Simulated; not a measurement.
# SbI: a trial structure relaxed, part 2 of 2

The task: take a trial cell of SbI to zero force and stress.

DFT PBE, scalar-relativistic, plane waves, PAW.

## Step 4: Full relaxation

The end of the coarse run is made exact in the group found at a tolerance of 0.06 Å and reduced to its primitive cell.

Input file input.yaml:

```yaml
crystal:
  lattice:
    - [3.9411251, 0.0, 0.0]
    - [0.0, 3.9411251, 0.0]
    - [0.0, 0.0, 3.9411251]
  atoms:
    - { symbol: Sb, position: [0.5, 0.5, 0.5] }
    - { symbol: I, position: [0.0, 0.0, 0.0] }
basis:
  ecutwfc: 420
kpoints:
  mp_grid: { grid: [14, 14, 14] }
hamiltonian:
  xc: pbe
scf:
  occupations: { method: gaussian, width: 0.1 }
output:
  forces: true
  stress: true
  eigenvalues: true
relax:
  adjacent_minimum: "off"
  f_tol: 0.01
  max_steps: 80
  cell: { stress_tol: 0.05 }
```

Command:

```
dft run input.yaml --threads 1 --pin off --max-ram 2048MiB --backend cpu --events-out ev --progress --plain --runs-dir out
```

Log, shortened:

```text
Warning: RAYON_NUM_THREADS=1 ignored (pool sized by the plan → 1); use --threads N
[...]
Pseudopotentials: kind: paw
Pseudopotential: Sb, paw, valence charge 15, recommended cutoff 420 eV (normal), Sb.paw
Pseudopotential: I, paw, valence charge 17, recommended cutoff 420 eV (normal), I.paw
Functional definition: PBE
[...]
Crystal: 2 atoms, lattice volume = 61.215 Å³
Basis set: ecut = 420 eV, 1213 PW (Γ), exchange–correlation on 54×54×54 points (8 copies of the dense FFT grid, shifted against one another)
Bands: 20, of which v1, the nominal top of the filled ones, is band 16 counted from 1 (15 counted from 0)
Symmetry: 48 space group operations
Space group: Pm-3m (ITA 221), of the structure as read, at distance tolerance 3.9e-5 Å
k-points: 120 of 2744
[...]
SCF iter   1: F=—  HF=-13996.526218 eV  |F-HF|=—  |Δ(HF+E_count)|=         —  Δρ=8.29e-4  dr2=2.90e-4  ethr=1.77e-3  ⟨swp⟩=6.5  Hψ=12395  notcnv=0
[...]
        0.010446      -0.000000       0.000000
       -0.000000       0.010446      -0.000000
       -0.000000      -0.000000       0.010446
  P = ⅓ Tr σ = 0.0104 GPa (0.104 kbar)
--- Band table (eV; the first three rows and the last of 120) ---
  k-point 0: bands = ["-35.9494", "-35.9494", "-35.9447", "-35.9447", "-35.9447", "-19.4688", "-19.4688", "-19.4576", "-19.4576", "-19.4576", "-4.4132", "1.5320", "6.6483", "6.6483", "6.6483", "12.5879", "12.5879", "12.5879", "12.9706", "12.9706"]
[...]
--- Relaxed structure (2 steps of the walk, 2 accepted, 1 SCFs on fresh bases) ---
  F+E_penalty+E_count = -13996.52600323 eV   max|allowed force component| = 4.733e-30 eV/Å   (the final SCF, on the basis selected at the relaxed cell)
  cell:  # Å, volume = 61.9972 Å³
    - [3.957831289222084, 1.2839532962581572e-34, 9.62964972193618e-35]
    - [1.2839532962581572e-34, 3.957831289222084, 3.209883240645393e-35]
    - [-3.209883240645393e-35, 3.209883240645393e-35, 3.957831289222084]
  atoms:
    - { symbol: Sb, position: [0.5, 0.5, 0.5] }
    - { symbol: I, position: [-1.272591566176985e-37, 2.54518313235397e-37, 7.540367562697308e-88] }
```

It took 27 s on 1 thread of Intel Xeon Platinum 8375C at 2.90GHz (Ice Lake), shared host; peak memory 0.5 GiB.

Relaxation path:

```csv
step,E - E(step 1) (eV/cell),largest force component (eV/Å),pressure (GPa),volume (Å³)
1,0.0000,0.0000,0.52,61.22
2,-0.0012,0.0000,0.01,62.00
3,-0.0013,0.0000,0.01,62.00
```

Step 1 is the start. Step 3 repeats the geometry before it on a plane-wave basis chosen anew for that cell, so its energy need not be comparable with the rows above.

|  | before | after | change |
| --- | --- | --- | --- |
| a (Å) | 3.941 | 3.958 | +0.4 % |
| b (Å) | 3.941 | 3.958 | +0.4 % |
| c (Å) | 3.941 | 3.958 | +0.4 % |
| volume (Å³/atom) | 30.61 | 31.00 | +1.3 % |
| shortest distance (Å) | 3.413 | 3.428 | +0.4 % |
| space group (0.01 Å) | Pm-3m | Pm-3m | same |

The run keeps the 48 symmetry operations of the start, so it could not have lowered the symmetry.

## Step 5: Changed: ecutwfc 550 eV, occupations.method tetrahedron, width left out

Edit input.yaml of step 4 so:

```diff
@@ -9,3 +9,3 @@
 basis:
-  ecutwfc: 420
+  ecutwfc: "550 eV"
 kpoints:
@@ -15,7 +15,7 @@
 scf:
-  occupations: { method: gaussian, width: 0.1 }
+  occupations: { method: tetrahedron }
 output:
   forces: true
+  eigenvalues: true
   stress: true
-  eigenvalues: true
 relax:
```

Command:

```
dft run input.yaml --threads 1 --pin off --max-ram 2048MiB --backend cpu --events-out ev --progress --plain --runs-dir out
```

Log, shortened:

```text
Warning: relax: with tetrahedron occupations the Hellmann–Feynman forces and the energy need not agree along the walk (scf.occupations.method in the input reference, under Limitations); prefer a smearing scheme for the relaxation and re-run the relaxed geometry with tetrahedron [...]
Warning: output.forces, output.stress, relax.cell or npt_langevin: where a Kohn–Sham band that disperses or a degenerate level is filled in part under the method tetrahedron, the forces or the stress that this run publishes need not agree with its energy (scf.occupations.method in the [...]
Warning: RAYON_NUM_THREADS=1 ignored (pool sized by the plan → 1); use --threads N
[...]
[... 4 set-up lines as earlier in the session ...]
[...]
Crystal: 2 atoms, lattice volume = 61.215 Å³
Basis set: ecut = 550 eV, 1791 PW (Γ), exchange–correlation on 64×64×64 points (8 copies of the dense FFT grid, shifted against one another)
[...]
E sigma→0 (E₀):  -13996.524596 eV
Entropy (-TS):   -0.000012 eV (-0.006 meV/atom)
Fermi energy:    10.080015 eV
[...]
--- Forces (eV/Å), atoms counted from 1 ---
  atom   1  Sb    -0.00000000     0.00000000    -0.00000000
  atom   2  I     -0.00000000     0.00000000     0.00000000
[...]
--- Stress (GPa, compression-positive) ---
        0.001737       0.000000      -0.000000
        0.000000       0.001737      -0.000000
       -0.000000      -0.000000       0.001737
  P = ⅓ Tr σ = 0.0017 GPa (0.017 kbar)
--- Band table (eV; the first three rows and the last of 120) ---
  k-point 0: bands = ["-35.9402", "-35.9402", "-35.9354", "-35.9354", "-35.9354", "-19.4645", "-19.4645", "-19.4533", "-19.4533", "-19.4533", "-4.4055", "1.5418", "6.6571", "6.6571", "6.6571", "12.6001", "12.6001", "12.6001", "12.9781", "12.9781"]
[...]
--- Relaxed structure (2 steps of the walk, 2 accepted, 1 SCFs on fresh bases) ---
  F+E_penalty+E_count = -13996.52459647 eV   max|allowed force component| = 3.040e-30 eV/Å   (the final SCF, on the basis selected at the relaxed cell)
  cell:  # Å, volume = 61.9575 Å³
    - [3.956987195410227, 1.2037062152420224e-34, -6.419766481290786e-35]
    - [-8.024708101613482e-36, 3.956987195410227, 3.209883240645393e-35]
    - [-6.419766481290786e-35, 3.209883240645393e-35, 3.956987195410227]
  atoms:
    - { symbol: Sb, position: [0.5, 0.5, 0.5] }
    - { symbol: I, position: [8.908140963238894e-37, 2.54518313235397e-37, 0.0] }
```

Wall time 36 s (1 thread of Intel Xeon Platinum 8375C at 2.90GHz (Ice Lake), shared host); peak memory 0.54 GiB.

| run | ending | energy change | pressure (GPa) | gap (eV) | force (eV/Å) | cycles | time |
| --- | --- | --- | --- | --- | --- | --- | --- |
| step 4 | converged | 0 | 0.0 | 0.00 | 0.00 | - | 27 s |
| variant | converged | -1.7 meV/atom (σ→0) | 0.0 | 0.00 | 0.00 | 21 | 36 s |

Changing the cutoff and smearing moves the energy by -1.7 meV/atom (σ→0 values). More than one kind of setting changed, and this run alone doesn't tell their shares apart.

## Step 6: Summary of results

This closing draws on all 2 parts. Changes of volume or cell count from the first structure of part 1.

| quantity | value |
| --- | --- |
| symmetry at the end (tolerance 0.05 Å) | space group Pm-3m (No. 221) |
| conventional cell | a = 3.958 Å, b = 3.958 Å, c = 3.958 Å, α = 90.00°, β = 90.00°, γ = 90.00° |
| volume | 31.00 Å³/atom |
| energy over the elements | +0.44 eV/atom |
| gap on the mesh | none (metal) |

The space group Pm-3m (No. 221) is kept, and the volume per atom shrinks by 21.4 % from the first guess. With a positive formation energy it can't be a ground state. No finished test with a distortion of lower symmetry is shown, so the end may be a saddle point. The runs treat I, Sb without spin-orbit coupling.
